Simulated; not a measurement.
# MnO: the cost of one run

Program: an electronic-structure code. Level of theory: DFT PBE, scalar-relativistic, plane waves, PAW. These are calculated values, not measurements.

1 further run of the same task is left out (it didn't finish).

## Step 1: The structure to begin with

Symmetry: P4_2/mmc, No. 131, tetragonal system. Conventional cell: a = 2.881 Å, b = 2.881 Å, c = 5.065 Å, α = 90.00°, β = 90.00°, γ = 90.00°. Mn (site symmetry mmm) is surrounded by 4 O at 1.92 Å. O (site symmetry -4m2) has 4 Mn at 1.92 Å as nearest neighbours.

Structure file:

```
CELL_PARAMETERS angstrom
2.88052 0.00000 0.00000
0.00000 2.88052 0.00000
0.00000 0.00000 5.06475
ATOMIC_POSITIONS crystal
Mn 0.50000 0.00000 0.00000
Mn 0.00000 0.50000 0.50000
O 0.00000 0.00000 0.25000
O 0.00000 0.00000 0.75000
```

A structure generator made this guess: 4-connected net, two elements alternating (P4_2/mmc, No. 131). Its size is a rough estimate.

## Step 2: A first look at the guess

File input.yaml:

```yaml
crystal:
  lattice:
    - [2.88051618, 0.0, 0.0]
    - [0.0, 2.88051618, 0.0]
    - [0.0, 0.0, 5.06474863]
  atoms:
    - { symbol: Mn, position: [0.5, 0.0, 0.0], spin: 4.0 }
    - { symbol: Mn, position: [0.0, 0.5, 0.5], spin: -4.0 }
    - { symbol: O, position: [0.0, 0.0, 0.25] }
    - { symbol: O, position: [0.0, 0.0, 0.75] }
basis:
  ecutwfc: 420
kpoints:
  mp_grid: { grid: [6, 6, 4] }
hamiltonian:
  xc: pbe
scf:
  occupations: { method: gaussian, width: 0.1 }
  lower_state_search: "off"
output:
  forces: true
  stress: true
  eigenvalues: true
  populations: true
magnetization:
  spin_polarized: true
```

Command:

```bash
$ dft run input.yaml --threads 1 --pin off --max-ram 2560MiB --backend cpu --events-out ev --progress --plain --runs-dir out
```

Q: Estimate wall time and peak memory on 1 thread of Arm Neoverse V2, shared host.

About 7.1 s, with a peak of 0.37 GiB.
